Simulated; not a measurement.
# Ti2O (P-3m1): a series of runs

Aim: see how the results for Ti2O move with the level of theory and the settings. Levels: BLYP+D3(BJ)+ATM, BLYP+D3(BJ)-ATM. Tasks: band structure.

Program: an electronic-structure code. These are calculated values, not measurements. Logs are shortened: lines on timing, memory, paths and dates and some standing lists are left out, and cuts for length are marked.

### 1 The structure

Symmetry: P-3m1, No. 164, trigonal system. Conventional cell: a = 2.919 Å, b = 2.919 Å, c = 4.713 Å, α = 90.00°, β = 90.00°, γ = 120.00°. Around Ti (site symmetry 3m) lie 3 O at 2.14 Å. O (site symmetry -3m) has 6 Ti at 2.14 Å as nearest neighbours.

### 2 Band structure, BLYP+D3(BJ)+ATM

run.py

```python
import json

import ase.io
import numpy as np

import dft as az

atoms = ase.io.read("POSCAR", format="vasp")

calculation = (
    az.Crystal.from_ase(atoms)
    .calculation()
    .kpoints(10, 10, 6)
    .functional("blyp", dispersion="d3bjatm")
    .pseudopotentials(kind="paw", partial_waves="polarizable")
    .scf(extra_bands=7)
    .occupations(method="cold", width=0.01)
    .band_structure(path=(((0.0, 0.0, 0.0), (0.5, 0.0, 0.0), (0.3333333333, 0.3333333333, 0.0), (0.0, 0.0, 0.0),
        (0.0, 0.0, 0.5), (0.5, 0.0, 0.5), (0.3333333333, 0.3333333333, 0.5), (0.0, 0.0, 0.5)), ((0.5, 0.0, 0.5),
        (0.5, 0.0, 0.0)), ((0.3333333333, 0.3333333333, 0.0), (0.3333333333, 0.3333333333, 0.5))), intervals=14)
    .forces()
    .stress()
    .band_table(publish=True)
)
outcome = calculation.run(threads=2, events_out="events.jsonl")

report = outcome.report
for line in open("events.jsonl"):
    event = json.loads(line)
    if event["event"] == "scf_iter":
        d = event["data"]
        print(f"SCF {d['iter']:3d}  HF = {d['harris_foulkes_ev']:.6f} eV  dr2 = {d['dr2_ev']:.2e} eV")
    elif event["event"] in ("relax_step", "md_step"):
        d = event["data"]
        print(f"{event['event']} {d['step']:3d}  E = {d['lagrangian_ev']:.6f} eV")
np.set_printoptions(precision=5, suppress=True, linewidth=110)
print("converged:", report["converged"], "after", report["n_iterations"], "iterations")
print(f"free energy {report['free_energy_ev']:.6f} eV, Fermi level {report['fermi_energy_ev']:.4f} eV")
for key in ("band_edges_ev", "magnetization_mub", "site_moments_mub", "site_moments_nc_mub", "forces_ev_ang",
                "stress_gpa"):
    if report.get(key) is not None:
        print(key, np.array(report[key]), sep="\n")
```

POSCAR

```
Ti2O
1.0
    2.9194000000      0.0000000000      0.0000000000
   -1.4597000000      2.5282745638      0.0000000000
    0.0000000000      0.0000000000      4.7130000000
Ti O
2 1
Direct
    0.3333333333      0.6666666667      0.7212600000
    0.6666666667      0.3333333333      0.2787400000
    0.0000000000      0.0000000000      0.0000000000
```

Potentials or basis: built-in PAW polarizable.

Run with:

```sh
$ python run.py
```

Log:

```text
DeckWarning: basis.ecutwfc = 420 eV, auto-derived from the records' recommended cutoffs: set by Ti (normal level)
PlacementWarning: RAYON_NUM_THREADS=2 ignored (pool sized by the plan → 2); use plan(threads=…)
SCF   1  HF = -5587.362439 eV  dr2 = 1.27e-01 eV
SCF   2  HF = -5587.332480 eV  dr2 = 2.34e-02 eV
SCF   3  HF = -5587.329200 eV  dr2 = 1.67e-03 eV
SCF   4  HF = -5587.329199 eV  dr2 = 5.90e-04 eV
SCF   5  HF = -5587.329078 eV  dr2 = 3.13e-05 eV
SCF   6  HF = -5587.329105 eV  dr2 = 5.43e-07 eV
SCF   7  HF = -5587.329105 eV  dr2 = 3.31e-09 eV
converged: True after 7 iterations
free energy -5587.329105 eV, Fermi level 16.5091 eV
magnetization_mub
0.0
forces_ev_ang
[[ 0.      -0.       0.76465]
 [-0.       0.      -0.76465]
 [-0.       0.       0.     ]]
stress_gpa
[[ 0.43789  0.      -0.     ]
 [-0.       0.43789  0.     ]
 [-0.       0.       6.54936]]
```

bands.tsv:

```text
# k_distance	band_0	band_1	band_2	band_3	band_4	band_5	band_6	band_7	band_8	band_9	band_10	band_11	band_12	band_13	band_14	band_15	band_16	band_17	band_18	band_19	band_20	band_21
# fermi_ev = 16.509091
# lock_threshold_ev = 1e-6
# [0, 0, 0] at k_distance = 0.000000
# [0.5, 0, 0] at k_distance = 1.242584
# [0.3333333333, 0.3333333333, 0] at k_distance = 1.959990
# [0, 0, 0] at k_distance = 3.394802
# [0, 0, 0.5] at k_distance = 4.061382
# [0.5, 0, 0.5] at k_distance = 5.303966
# [0.3333333333, 0.3333333333, 0.5] at k_distance = 6.021372
# [0, 0, 0.5] at k_distance = 7.456184
# [0.5, 0, 0.5] at k_distance = 7.456184
# [0.5, 0, 0] at k_distance = 8.122764
# [0.3333333333, 0.3333333333, 0] at k_distance = 8.122764
# [0.3333333333, 0.3333333333, 0.5] at k_distance = 8.789344
# jumps = 99 114
# n_points = 129
# levels_relative_to = fermi_ev
# free_energy_ev = -5587.329105
# largest_residual_norms_ev = 2.524e-4 3.257e-4 4.501e-4 4.062e-4 3.855e-4 4.516e-4 4.732e-4 4.305e-4 8.703e-4 1.683e-4 1.636e-4 1.729e-4 1.087e-3 8.213e-4 5.130e-4 4.139e-4 3.724e-4 6.281e-4 4.080e-4 7.296e-4 7.276e-4 9.421e-4
0.000000	-57.035705	-56.852712	-33.842708	-33.077402	-33.077402	-32.958415	-32.952246	-32.952246	-20.967706	-7.493234	-5.737323	-5.737323	-3.498690	-0.439980	0.413196	0.446947	0.446947	0.921728	0.921728	1.376269	1.376269	4.116463
0.088756	-57.034157	-56.852187	-33.838739	-33.087111	-33.079898	-32.960219	-32.956353	-32.952803	-20.960710	-7.479589	-5.795076	-5.742843	-3.448295	-0.535115	0.425613	0.456705	0.547151	0.884192	0.911353	1.408050	1.428267	4.039579
0.177512	-57.029578	-56.850660	-33.826965	-33.113928	-33.087173	-32.982663	-32.954531	-32.953133	-20.940211	-7.440306	-5.952816	-5.759295	-3.312250	-0.736556	0.423041	0.481353	0.691413	0.909938	0.912187	1.477798	1.557698	3.855210
0.266268	-57.022140	-56.848255	-33.807787	-33.153907	-33.098648	-33.018383	-32.957541	-32.951482	-20.907592	-7.379114	-6.176434	-5.786625	-3.122348	-0.954546	0.309463	0.512791	0.760911	0.958200	1.150471	1.573951	1.727404	3.636783
0.355024	-57.012125	-56.845171	-33.781884	-33.204090	-33.113505	-33.064581	-32.961902	-32.953319	-20.865032	-7.302581	-6.434305	-5.823826	-2.909251	-1.153098	0.115056	0.552543	0.874410	1.068797	1.373247	1.747061	1.915554	3.432456
0.443780	-56.999918	-56.841674	-33.750237	-33.262198	-33.130813	-33.117831	-32.967560	-32.959301	-20.815247	-7.218614	-6.703346	-5.870129	-2.700033	-1.315000	-0.093257	0.611311	0.997325	1.232972	1.511719	2.023655	2.109106	3.276322
[... 91 lines left out ...]
7.353697	-57.000791	-56.885795	-33.543801	-33.291031	-33.066484	-33.064046	-32.973527	-32.967362	-20.886118	-7.917849	-5.873613	-5.835478	-1.925437	-1.510476	0.062258	0.137900	1.412579	1.870228	1.914660	2.174562	2.256700	2.559566
7.456184	-57.002602	-56.886764	-33.545129	-33.283094	-33.064038	-33.064038	-32.965626	-32.965626	-20.892607	-7.945945	-5.831119	-5.831119	-1.957148	-1.469755	0.107133	0.107133	1.401655	1.939832	1.939832	2.314788	2.314788	2.458027

7.456184	-56.880254	-56.841680	-33.731400	-33.707076	-33.202411	-33.155316	-33.104369	-33.069633	-20.496066	-8.121607	-6.876141	-6.149881	-1.504670	-1.318090	-0.631374	-0.349742	0.808717	2.903895	3.011873	3.190795	3.230881	4.376845
7.503796	-56.880420	-56.841522	-33.734012	-33.702453	-33.203254	-33.159132	-33.102694	-33.068770	-20.495877	-8.121629	-6.876379	-6.151286	-1.557333	-1.285081	-0.647953	-0.307898	0.817010	2.900205	3.015964	3.157518	3.267377	4.366312
7.551409	-56.880891	-56.841051	-33.738567	-33.691927	-33.205677	-33.169111	-33.099051	-33.066284	-20.495255	-8.121327	-6.875962	-6.155013	-1.664878	-1.234515	-0.676193	-0.205622	0.841696	2.890721	3.026690	3.114636	3.319359	4.335065
7.599022	-56.881637	-56.840315	-33.742125	-33.678656	-33.209413	-33.182909	-33.095559	-33.062453	-20.494319	-8.121028	-6.875462	-6.161520	-1.790183	-1.198607	-0.693412	-0.071092	0.882182	2.878354	3.041220	3.076458	3.370661	4.283783
7.646635	-56.882585	-56.839373	-33.743812	-33.663877	-33.214092	-33.198923	-33.093422	-33.057642	-20.493021	-8.120456	-6.874442	-6.169868	-1.921005	-1.182330	-0.692827	0.081033	0.937485	2.865447	3.044494	3.057413	3.416860	4.213906
7.694248	-56.883667	-56.838300	-33.743397	-33.648348	-33.219343	-33.216089	-33.093141	-33.052236	-20.491497	-8.119896	-6.873337	-6.179835	-2.050793	-1.183150	-0.675717	0.241862	1.006182	2.853595	3.019142	3.073952	3.453657	4.127156
7.741861	-56.884814	-56.837159	-33.740884	-33.632772	-33.233528	-33.224821	-33.094840	-33.046583	-20.489818	-8.119300	-6.871897	-6.190804	-2.175075	-1.195904	-0.646650	0.404971	1.086390	2.844055	3.000353	3.090018	3.476789	4.025756
7.789474	-56.885964	-56.836014	-33.736415	-33.617897	-33.250398	-33.230236	-33.098413	-33.040985	-20.487991	-8.118694	-6.870076	-6.202328	-2.290594	-1.215493	-0.610534	0.565199	1.175655	2.838018	2.987718	3.105042	3.482775	3.912257
7.837087	-56.887066	-56.834921	-33.730258	-33.604523	-33.265853	-33.235348	-33.103592	-33.035690	-20.486166	-8.118182	-6.868237	-6.213781	-2.394909	-1.238000	-0.571673	0.717977	1.270863	2.836842	2.980551	3.118587	3.470114	3.789650
7.884699	-56.888072	-56.833924	-33.722819	-33.593423	-33.279089	-33.239965	-33.109944	-33.030901	-20.484430	-8.117751	-6.866288	-6.224600	-2.486070	-1.260618	-0.533320	0.859063	1.368033	2.842209	2.977929	3.130264	3.440447	3.661335
7.932312	-56.888943	-56.833060	-33.714669	-33.585186	-33.289483	-33.243933	-33.116879	-33.026777	-20.482870	-8.117404	-6.864458	-6.234222	-2.562577	-1.281375	-0.498163	0.984155	1.462158	2.856278	2.978732	3.139616	3.398796	3.531314
7.979925	-56.889653	-56.832360	-33.706580	-33.579990	-33.296781	-33.247135	-33.123656	-33.023445	-20.481566	-8.117143	-6.863028	-6.242258	-2.623253	-1.298846	-0.468423	1.088753	1.547028	2.881712	2.981700	3.145776	3.352727	3.404533
8.027538	-56.890172	-56.831842	-33.699538	-33.577420	-33.301219	-33.249483	-33.129421	-33.021000	-20.480570	-8.116946	-6.861594	-6.248067	-2.667211	-1.312013	-0.445812	1.168222	1.615520	2.921389	2.985476	3.145602	3.288870	3.310960
8.075151	-56.890491	-56.831525	-33.694655	-33.576558	-33.303426	-33.250915	-33.133324	-33.019507	-20.479959	-8.116554	-6.860776	-6.251766	-2.693827	-1.320180	-0.431693	1.218139	1.660395	2.977318	2.988626	3.120732	3.208196	3.281765
8.122764	-56.890597	-56.831419	-33.692896	-33.576417	-33.304066	-33.251396	-33.134709	-33.019004	-20.479741	-8.116597	-6.860370	-6.252934	-2.702744	-1.322950	-0.426914	1.235190	1.676085	2.989862	3.039122	3.060319	3.189534	3.271218

8.122764	-56.850565	-56.850565	-33.596288	-33.467450	-33.467450	-33.242792	-33.175713	-33.175713	-20.437440	-7.367242	-7.367242	-6.698966	-1.882937	-1.209115	-1.209115	1.564662	1.564662	2.046378	2.457772	2.884935	2.884935	4.561740
8.170377	-56.850564	-56.850564	-33.595324	-33.469530	-33.469530	-33.243830	-33.173563	-33.173563	-20.437254	-7.368321	-7.368321	-6.700094	-1.879152	-1.204738	-1.204738	1.564804	1.564804	2.046910	2.457604	2.882388	2.882388	4.551893
8.217990	-56.850560	-56.850560	-33.592448	-33.475496	-33.475496	-33.246925	-33.167389	-33.167389	-20.436703	-7.371500	-7.371500	-6.703416	-1.867940	-1.191754	-1.191754	1.565041	1.565041	2.047356	2.458435	2.875016	2.875016	4.522834
8.265602	-56.850554	-56.850554	-33.587704	-33.484633	-33.484633	-33.252022	-33.157916	-33.157916	-20.435816	-7.376609	-7.376609	-6.708753	-1.849724	-1.170614	-1.170614	1.564838	1.564838	2.044474	2.464054	2.863595	2.863595	4.475897
8.313215	-56.850544	-56.850544	-33.581166	-33.496012	-33.496012	-33.259028	-33.146089	-33.146089	-20.434602	-7.383264	-7.383264	-6.715654	-1.825206	-1.142066	-1.142066	1.563404	1.563404	2.033927	2.479696	2.849336	2.849336	4.413064
8.360828	-56.850537	-56.850537	-33.572946	-33.508701	-33.508701	-33.267810	-33.132868	-33.132868	-20.433204	-7.391394	-7.391394	-6.724390	-1.795376	-1.107176	-1.107176	1.559739	1.559739	2.012351	2.509900	2.833736	2.833736	4.336374
8.408441	-56.850529	-56.850529	-33.563188	-33.521866	-33.521866	-33.278195	-33.119107	-33.119107	-20.431633	-7.400369	-7.400369	-6.733948	-1.761458	-1.067290	-1.067290	1.553008	1.553008	1.979242	2.556679	2.818397	2.818397	4.248233
8.456054	-56.850520	-56.850520	-33.552084	-33.534818	-33.534818	-33.289958	-33.105528	-33.105528	-20.429990	-7.409802	-7.409802	-6.743847	-1.724949	-1.024070	-1.024070	1.542622	1.542622	1.936924	2.619409	2.804760	2.804760	4.150719
8.503667	-56.850510	-56.850510	-33.546997	-33.546997	-33.539885	-33.302816	-33.092721	-33.092721	-20.428331	-7.419157	-7.419157	-6.753614	-1.687545	-0.979461	-0.979461	1.528606	1.528606	1.889206	2.696121	2.793876	2.793876	4.045680
8.551280	-56.850497	-56.850497	-33.557958	-33.557958	-33.526928	-33.316398	-33.081159	-33.081159	-20.426739	-7.427796	-7.427796	-6.762813	-1.651121	-0.935660	-0.935660	1.511761	1.511761	1.840231	2.784562	2.786228	2.786228	3.934726
8.598893	-56.850481	-56.850481	-33.567358	-33.567358	-33.513687	-33.330195	-33.071222	-33.071222	-20.425263	-7.435446	-7.435446	-6.770461	-1.617623	-0.895060	-0.895060	1.493440	1.493440	1.793932	2.781675	2.781675	2.882677	3.819382
8.646505	-56.850472	-56.850472	-33.574930	-33.574930	-33.500874	-33.343475	-33.063202	-33.063202	-20.424040	-7.441834	-7.441834	-6.777129	-1.589052	-0.860119	-0.860119	1.475693	1.475693	1.753823	2.779575	2.779575	2.988440	3.700735
8.694118	-56.850470	-56.850470	-33.580475	-33.580475	-33.489588	-33.355115	-33.057323	-33.057323	-20.423157	-7.446818	-7.446818	-6.782602	-1.567176	-0.833151	-0.833151	1.460780	1.460780	1.722867	2.779027	2.779027	3.100096	3.580098
8.741731	-56.850464	-56.850464	-33.583855	-33.583855	-33.481472	-33.363447	-33.053733	-33.053733	-20.422558	-7.449750	-7.449750	-6.785548	-1.553396	-0.816091	-0.816091	1.450886	1.450886	1.703335	2.779146	2.779146	3.215873	3.459196
8.789344	-56.850461	-56.850461	-33.584989	-33.584989	-33.478445	-33.366545	-33.052526	-33.052526	-20.422352	-7.450613	-7.450613	-6.786568	-1.548690	-0.810242	-0.810242	1.447455	1.447455	1.696661	2.779264	2.779264	3.318692	3.354694
```

engine_input.yaml:

```text
crystal:
  lattice:
    - [2.9194, 0.0, 0.0]
    - [-1.4597, 2.5282745638, 0.0]
    - [0.0, 0.0, 4.713]
  atoms:
    - { symbol: Ti, position: [0.3333333332999999, 0.6666666667, 0.72126] }
    - { symbol: Ti, position: [0.6666666667, 0.3333333333, 0.27874] }
    - { symbol: O, position: [0.0, 0.0, 0.0] }
kpoints:
  mp_grid:
    grid: [10, 10, 6]
  band_path:
    path:
      - [[0.0, 0.0, 0.0], [0.5, 0.0, 0.0], [0.3333333333, 0.3333333333, 0.0], [0.0, 0.0, 0.0], [0.0, 0.0, 0.5], [0.5, 0.0, 0.5], [0.3333333333, 0.3333333333, 0.5], [0.0, 0.0, 0.5]]
      - [[0.5, 0.0, 0.5], [0.5, 0.0, 0.0]]
      - [[0.3333333333, 0.3333333333, 0.0], [0.3333333333, 0.3333333333, 0.5]]
    npoints: 14
hamiltonian:
  xc: blyp
  dispersion: d3bjatm
  pseudopotentials:
    kind: paw
    partial_waves: polarizable
scf:
  n_extra_bands: 7
  occupations:
    method: cold
    width: 0.01
output:
  forces: true
  stress: true
  eigenvalues: true
```

Wall time 3.7 s (2 threads of Arm Neoverse V1, shared host); peak memory 0.5 GiB.

Results:

| Quantity | Value |
| --- | --- |
| Free energy | -5587.3291 eV |
| Pressure | 2.5 GPa |
| Largest force | 0.765 eV/Å |
| Band gap on the k mesh | none (metal or under the smearing width) |

Forces in eV/Å, atoms in the order of the input:
```
Ti   0.000  0.000  0.765
Ti   0.000  0.000 -0.765
O    0.000  0.000  0.000
```

Levels at the corners of the path, in eV from the Fermi level:
```csv
point,band 11,band 12,band 13,band 14,band 15,band 16,band 17,band 18,band 19,band 20
Γ,-5.74,-5.74,-3.50,-0.44,0.41,0.45,0.45,0.92,0.92,1.38
M,-6.86,-6.25,-2.70,-1.32,-0.43,1.24,1.68,2.99,3.04,3.06
K,-7.37,-6.70,-1.88,-1.21,-1.21,1.56,1.56,2.05,2.46,2.88
Γ,-5.74,-5.74,-3.50,-0.44,0.41,0.45,0.45,0.92,0.92,1.38
A,-5.83,-5.83,-1.96,-1.47,0.11,0.11,1.40,1.94,1.94,2.31
L,-6.88,-6.15,-1.50,-1.32,-0.63,-0.35,0.81,2.90,3.01,3.19
H,-7.45,-6.79,-1.55,-0.81,-0.81,1.45,1.45,1.70,2.78,2.78
A,-5.83,-5.83,-1.96,-1.47,0.11,0.11,1.40,1.94,1.94,2.31
L,-6.88,-6.15,-1.50,-1.32,-0.63,-0.35,0.81,2.90,3.01,3.19
M,-6.86,-6.25,-2.70,-1.32,-0.43,1.24,1.68,2.99,3.04,3.06
K,-7.37,-6.70,-1.88,-1.21,-1.21,1.56,1.56,2.05,2.46,2.88
H,-7.45,-6.79,-1.55,-0.81,-0.81,1.45,1.45,1.70,2.78,2.78
```

Caveat: the potentials were made for another functional, which shifts forces and pressure; the pressure holds a Pulay correction of +0.5 GPa for the finite cutoff; semilocal functionals often make such compounds metallic where correlation or magnetic order opens a gap, which also shifts bond lengths; pairwise dispersion overbinds metals, which lowers pressure and volume.

(Continued in part 2 of 2.)
